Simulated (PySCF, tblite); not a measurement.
**C₃H₁₂GeSi₃: geometry, infrared bands and NMR shifts**

Aim: predict the infrared bands and NMR shifts of C₃H₁₂GeSi₃ (`C#CC[SiH2][Si@@H]([SiH3])[GeH3]`).

Programs: tblite 0.8.0 and PySCF 2.14.0, with density-fitted response routines of our own. Each step states its level of theory. These are calculated values for one molecule in the gas phase, unless marked as measured. Atoms are numbered from 0 throughout.

### 1 The starting structure

19 atoms, charge 0, multiplicity 1; geometry from: force field or distance geometry start.

Bonds of the start (Å): C0–C1 1.22, C1–C2 1.45, C2–Si3 1.87, Si3–Si4 2.24, Si4–Si5 2.24, Si4–Ge6 2.30, C0–H7 1.05, C2–H8 1.11, C2–H9 1.12, Si3–H10 1.46, Si3–H11 1.48, Si4–H12 1.48, Si5–H13 1.46, Si5–H14 1.46, Si5–H15 1.47, Ge6–H16 1.55, Ge6–H17 1.56, Ge6–H18 1.54.

### 2 Relaxing the molecule with GFN2-xTB

The job: settings as JSON, then the geometry in Å.

```
{"job": {"kind": "relax", "xc": "GFN2-xTB", "basis": "xTB"}, "charge": 0, "multiplicity": 1}
C      2.226300    -2.038500    -0.557200
C      1.943100    -0.897300    -0.874900
C      1.634000     0.470900    -1.240600
Si     1.078200     1.450500     0.250500
Si    -0.925800     0.743300     0.967200
Si    -2.363600     0.790000    -0.751200
Ge    -0.775800    -1.411700     1.766600
H      2.458800    -3.025900    -0.279300
H      2.530900     0.951100    -1.676600
H      0.807700     0.470800    -1.994400
H      0.971100     2.861200    -0.107900
H      2.061700     1.286500     1.340300
H     -1.404400     1.635800     2.039900
H     -3.679700     0.354100    -0.287300
H     -1.884700    -0.109000    -1.799700
H     -2.443700     2.160800    -1.266000
H      0.401000    -1.503700     2.778300
H     -2.105800    -1.792600     2.477200
H     -0.539300    -2.387100     0.596100
```

Started as:

```console
$ OMP_NUM_THREADS=1 python probes_run.py task.json out
```

The driver reads the jobs from task.json and runs them one after another.

What it wrote:

```text
step      E/eV     max force
  0    -531.50300    2.038
  1    -531.50981    5.099
  2    -531.64617    0.583
  3    -531.68386    0.476
  4    -531.76632    0.821
  5    -531.78921    0.445
  6    -531.83859    0.656
  7    -531.85960    0.674
  8    -531.88511    0.434
  9    -531.89782    0.355
 10    -531.90595    0.283
 11    -531.91177    0.311
 12    -531.91728    0.262
 13    -531.92200    0.262
 14    -531.92638    0.240
 15    -531.92945    0.165
 16    -531.93130    0.123
 17    -531.93235    0.109
 18    -531.93305    0.088
 19    -531.93364    0.070
 20    -531.93415    0.062
 21    -531.93471    0.066
 22    -531.93539    0.076
 23    -531.93611    0.076
 24    -531.93669    0.056
 25    -531.93710    0.058
 26    -531.93749    0.058
 27    -531.93812    0.076
 28    -531.93922    0.108
 29    -531.94084    0.112
 30    -531.94244    0.085
 31    -531.94335    0.060
 32    -531.94376    0.049
 33    -531.94406    0.048
 34    -531.94442    0.061
 35    -531.94476    0.046
 36    -531.94504    0.040
 37    -531.94529    0.046
 38    -531.94557    0.056
 39    -531.94593    0.067
 40    -531.94634    0.051
 41    -531.94672    0.051
 42    -531.94706    0.052
 43    -531.94740    0.051
 44    -531.94777    0.054
 45    -531.94815    0.052
 46    -531.94853    0.057
 47    -531.94893    0.063
 48    -531.94935    0.059
 49    -531.94973    0.055
 50    -531.95003    0.049
 51    -531.95030    0.046
 52    -531.95061    0.064
 53    -531.95109    0.083
 54    -531.95175    0.088
 55    -531.95242    0.078
 56    -531.95290    0.064
 57    -531.95323    0.044
 58    -531.95352    0.047
 59    -531.95381    0.047
 60    -531.95407    0.043
 61    -531.95431    0.053
 62    -531.95456    0.052
 63    -531.95493    0.061
 64    -531.95546    0.063
 65    -531.95601    0.077
 66    -531.95646    0.050
 67    -531.95679    0.049
 68    -531.95715    0.055
 69    -531.95773    0.069
 70    -531.95865    0.091
 71    -531.95964    0.083
 72    -531.96042    0.059
 73    -531.96080    0.044
 74    -531.96102    0.054
 75    -531.96123    0.041
 76    -531.96169    0.051
 77    -531.96204    0.061
 78    -531.96260    0.078
 79    -531.96299    0.059
 80    -531.96321    0.025
 81    -531.96330    0.025
 82    -531.96337    0.019
 83    -531.96345    0.025
 84    -531.96354    0.025
 85    -531.96364    0.024
 86    -531.96371    0.017
 87    -531.96374    0.009
```

Step by step: (not every step is listed)

```
step  energy from step 0 (eV)  largest force (eV/Å)
   0                   0.0000                2.0380
   1                  -0.0068                5.0988
   2                  -0.1432                0.5827
   3                  -0.1809                0.4762
   4                  -0.2633                0.8208
   5                  -0.2862                0.4451
   6                  -0.3356                0.6558
   7                  -0.3566                0.6739
   8                  -0.3821                0.4342
  15                  -0.4264                0.1645
  22                  -0.4324                0.0763
  29                  -0.4378                0.1117
  36                  -0.4420                0.0396
  43                  -0.4444                0.0512
  50                  -0.4470                0.0492
  57                  -0.4502                0.0443
  64                  -0.4525                0.0631
  71                  -0.4566                0.0835
  78                  -0.4596                0.0779
  82                  -0.4604                0.0192
  83                  -0.4604                0.0248
  84                  -0.4605                0.0249
  85                  -0.4606                0.0236
  86                  -0.4607                0.0175
  87                  -0.4607                0.0095
```

Distances of close pairs at the start and the end, largest changes first:

```
   bond  before (Å)  after (Å)  change (Å)
Si4–Si5       2.241      2.330      +0.089
Si3–Si4       2.243      2.329      +0.086
Ge6–H16       1.555      1.502      -0.053
Si4–Ge6       2.303      2.355      +0.052
 C2–Si3       1.869      1.920      +0.051
Ge6–H17       1.555      1.509      -0.047
Ge6–H18       1.542      1.501      -0.041
  C2–H9       1.118      1.093      -0.026
```

The end geometry stands in the next job.

### 3 Infrared spectrum with GFN2-xTB

The job: settings as JSON, then the geometry in Å.

```
{"job": {"kind": "ir", "xc": "GFN2-xTB", "basis": "xTB"}, "charge": 0, "multiplicity": 1}
C      1.925871    -1.981625    -0.490660
C      1.910314    -0.831271    -0.827094
C      1.862051     0.565169    -1.170301
Si     1.161380     1.600279     0.286779
Si    -0.907998     0.708382     0.874591
Si    -2.523332     0.727865    -0.805130
Ge    -0.701019    -1.468052     1.750753
H      1.978741    -3.000414    -0.244720
H      2.867172     0.902327    -1.430176
H      1.235241     0.693421    -2.055999
H      1.088015     2.981586    -0.214501
H      2.190342     1.598380     1.337097
H     -1.406449     1.517382     2.009150
H     -3.863945     0.364064    -0.340348
H     -2.176026    -0.211822    -1.875509
H     -2.633703     2.052659    -1.422749
H      0.590560    -1.813886     2.434761
H     -1.725216    -1.812756     2.803631
H     -0.881803    -2.582435     0.761230
```

What it wrote:

```text
mode    cm-1     km/mol
  1       8.1      0.00
  2      37.3      0.04
  3      59.7      1.44
  4      68.3      0.37
  5      76.9      2.91
  6      85.8      2.14
  7     122.1      2.54
  8     154.3      0.20
  9     181.0      3.05
 10     287.9      0.07
 11     296.0     14.53
 12     344.4      4.95
 13     350.6     17.43
 14     360.4     19.81
 15     391.7      8.96
 16     398.9      2.32
 17     427.8     22.38
 18     456.1      2.68
 19     485.0      7.13
 20     558.5     15.81
 21     578.0    347.34
 22     604.0    171.25
 23     622.3    191.32
 24     625.3     71.62
 25     645.2    226.24
 26     728.2     86.06
 27     766.3    494.56
 28     776.7    375.79
 29     799.5    250.93
 30     810.6    100.42
 31     816.9     84.52
 32     824.0    473.12
 33     894.2    129.36
 34     900.7    123.78
 35    1016.2     21.72
 36    1113.5      6.81
 37    1195.1     23.11
 38    1439.7      4.11
 39    1891.0    276.85
 40    1979.7    418.00
 41    2009.0    439.49
 42    2078.4    380.96
 43    2177.5    333.85
 44    2190.2    185.68
 45    2226.3    296.74
 46    2227.8    372.43
 47    2236.0    260.43
 48    2278.0     31.14
 49    2949.0     36.17
 50    2968.1     19.97
 51    3387.4      6.13
```

Which atoms move in the most intense modes:

```
cm⁻¹  km/mol                                  atoms
 578   347.3                               H12 71 %
 766   494.6    H9 16 %, C2 15 %, H8 14 %, H14 13 %
 777   375.8  H14 15 %, H13 13 %, H15 13 %, H8 10 %
 824   473.1           H17 26 %, H16 26 %, H18 25 %
1980   418.0           H17 41 %, H16 36 %, H18 21 %
2009   439.5                     H18 58 %, H16 40 %
2078   381.0                               H12 96 %
2228   372.4                               H15 94 %
```

### 4 Shielding tensors: PBE0/pcSseg-1

Same as in step 3 but for these lines:

```diff
@@ -1,2 +1,2 @@
-{"job": {"kind": "ir", "xc": "GFN2-xTB", "basis": "xTB"}, "charge": 0, "multiplicity": 1}
+{"job": {"kind": "nmr", "xc": "PBE0", "basis": "pcSseg-1"}, "charge": 0, "multiplicity": 1}
 C      1.925871    -1.981625    -0.490660
```

With the program's defaults for keys left out, this is: GIAO PBE0/pcSseg-1 NMR shielding, non-relativistic, gas phase.

What it wrote:

```text
coarse grid: 71856 points
cycle   1  E = -3065.8328534730  dE = -3.296e-01  |g| = 8.874e-01  |ddm| = 4.124e+00
cycle   2  E = -3065.8301751358  dE =  2.678e-03  |g| = 8.312e-01  |ddm| = 1.067e+00
cycle   3  E = -3065.8982840379  dE = -6.811e-02  |g| = 9.073e-02  |ddm| = 5.905e-01
cycle   4  E = -3065.8986364188  dE = -3.524e-04  |g| = 6.042e-02  |ddm| = 1.002e-01
cycle   5  E = -3065.8995329306  dE = -8.965e-04  |g| = 1.053e-02  |ddm| = 4.698e-02
cycle   6  E = -3065.8995568025  dE = -2.387e-05  |g| = 2.626e-03  |ddm| = 1.284e-02
cycle   7  E = -3065.8995588089  dE = -2.006e-06  |g| = 4.156e-04  |ddm| = 4.178e-03
final grid: 146904 points
cycle   8  E = -3065.8995788669  dE = -8.734e-08  |g| = 4.270e-04  |ddm| = 3.725e-03
cycle   9  E = -3065.8995788566  dE =  1.032e-08  |g| = 4.769e-04  |ddm| = 1.327e-03
cycle  10  E = -3065.8995789250  dE = -6.843e-08  |g| = 1.280e-04  |ddm| = 6.567e-04
cycle  11  E = -3065.8995789291  dE = -4.031e-09  |g| = 1.646e-05  |ddm| = 1.026e-04
cycle  12  E = -3065.8995789291  dE = -6.366e-11  |g| = 3.320e-06  |ddm| = 2.202e-05
converged SCF energy = -3065.8995789291

GIAO shielding tensors (ppm)
atom      isotropic    diamagn.    paramagn.     s11        s22        s33       span
  0 C      108.952     258.684    -149.732     33.769     42.658    250.430    216.661
  1 C       97.593     266.745    -169.152     -0.761      9.037    284.503    285.264
  2 C      185.715     254.041     -68.326    174.690    181.169    201.285     26.596
  3 Si     411.194     880.026    -468.832    380.382    405.533    447.667     67.285
  4 Si     489.813     881.952    -392.140    480.945    491.492    497.001     16.056
  5 Si     460.893     880.224    -419.330    448.969    453.129    480.582     31.613
  6 Ge    1675.347    2758.359   -1083.011   1633.790   1659.883   1732.368     98.578
  7 H       30.386      35.114      -4.727     24.057     27.155     39.947     15.889
  8 H       29.692      25.975       3.717     23.792     27.457     37.828     14.036
  9 H       30.058      30.761      -0.703     26.747     27.223     36.203      9.456
 10 H       27.485      29.268      -1.784     23.879     25.066     33.509      9.630
 11 H       27.349      29.258      -1.909     24.135     24.958     32.955      8.820
 12 H       28.390      29.763      -1.373     24.425     25.312     35.432     11.007
 13 H       27.991      28.993      -1.002     24.102     25.709     34.162     10.060
 14 H       28.058      29.813      -1.755     24.318     26.787     33.069      8.750
 15 H       28.067      29.034      -0.967     24.039     25.752     34.410     10.372
 16 H       28.082      31.273      -3.190     20.959     23.849     39.438     18.479
 17 H       28.246      30.106      -1.860     21.072     22.248     41.417     20.345
 18 H       28.342      32.006      -3.664     22.078     23.661     39.286     17.208
```

Wall time 45 s (1 thread of INTEL XEON PLATINUM 8581C at 2.10GHz, shared host); peak memory 1.1 GiB.

Shifts follow as δ = σ(reference) − σ, with reference shieldings (ppm) from runs at the same level and on the same kind of geometry: 1H TMS 31.72, 13C TMS 186.9, 29Si TMS 349.2, 73Ge GeMe4 1331. The references are single molecules in the gas phase. Atoms listed in one row are averaged.

```
        atoms                                     environment  σ (ppm)  δ (ppm)
           C1                                   alkyne carbon     97.6     89.3
           C0                          terminal alkyne carbon    109.0     78.0
           C2                propargylic sp3 CH2 bonded to Si    185.7      1.2
          H11           hydrogen on a silicon bonded to C, Si    27.35     4.37
          H10           hydrogen on a silicon bonded to C, Si    27.48     4.23
H13, H14, H15              hydrogen on a silicon bonded to Si    28.04     3.68
H16, H17, H18            hydrogen on a germanium bonded to Si    28.22     3.49
          H12        hydrogen on a silicon bonded to Ge, 2 Si    28.39     3.33
           H8  hydrogen on a propargylic sp3 CH2 bonded to Si    29.69     2.02
           H9  hydrogen on a propargylic sp3 CH2 bonded to Si    30.06     1.66
           H7            hydrogen on a terminal alkyne carbon    30.39     1.33
          Si3                    silicon bonded to C, Si, 2 H    411.2    -62.0
          Si5                       silicon bonded to Si, 3 H    460.9   -111.7
          Si4                   silicon bonded to Ge, 2 Si, H    489.8   -140.7
          Ge6                     germanium bonded to Si, 3 H     1675     -344
```

The run also stored atomic charges by several schemes (e):

```
atoms  Mulliken    IAO  Hirshfeld  ESP fit
   C0     -0.35  -0.27      -0.12    -0.53
   C1      0.11  -0.03      -0.04     0.12
   C2     -0.43  -0.54      -0.14    -0.35
  Si3      0.43   0.51       0.26     0.34
  Si4     -0.13   0.01       0.09     0.02
  Si5      0.26   0.31       0.22     0.23
  Ge6     -0.12   0.20       0.18     0.08
```

Mayer bond orders: C0–C1 2.55, C1–C2 1.10, C2–Si3 0.86, Si3–Si4 0.88, Si4–Si5 0.89, Si4–Ge6 0.88.

### 5 Summary of results

| quantity | value |
| --- | --- |
| strongest single infrared mode (GFN2-xTB) | 766 cm⁻¹, 495 km/mol |
| zero-point energy (GFN2-xTB) | 72.8 kcal/mol |
| 13C shifts against TMS (PBE0/pcSseg-1) | 89.3, 78.0, 1.2 ppm |
| 1H shifts against TMS (PBE0/pcSseg-1, means over atoms taken as alike) | 4.37, 4.23, 3.68, 3.49, 3.33, 2.02, 1.66, 1.33 ppm |
| 29Si shifts against TMS (PBE0/pcSseg-1) | -62.0, -111.7, -140.7 ppm |
| 73Ge shifts against GeMe4 (PBE0/pcSseg-1) | -344 ppm |

What this shows: The optimisation took 87 steps and gained 0.461 eV; among the close pairs (by a distance rule), Si4–Si5 changed most, from 2.241 to 2.330 Å. All 51 modes are real, so the xTB geometry is a minimum. The strongest single mode, at 766 cm⁻¹, has its largest shares on H9, C2, H8 and H14 (the list is cut at 4 atoms). Unscaled tight-binding wavenumbers are off by several per cent, some by more. Its intensities can rank the bands wrongly. At PBE0/pcSseg-1: The largest span, 285 ppm, is at C1, where the paramagnetic term is -169 ppm. Spin-orbit coupling is left out, which matters for shieldings and couplings at and beside the heavy atoms.

Hardware used for the timed runs behind this: one thread of Intel Xeon Platinum 8581C. The machines were shared with other jobs.
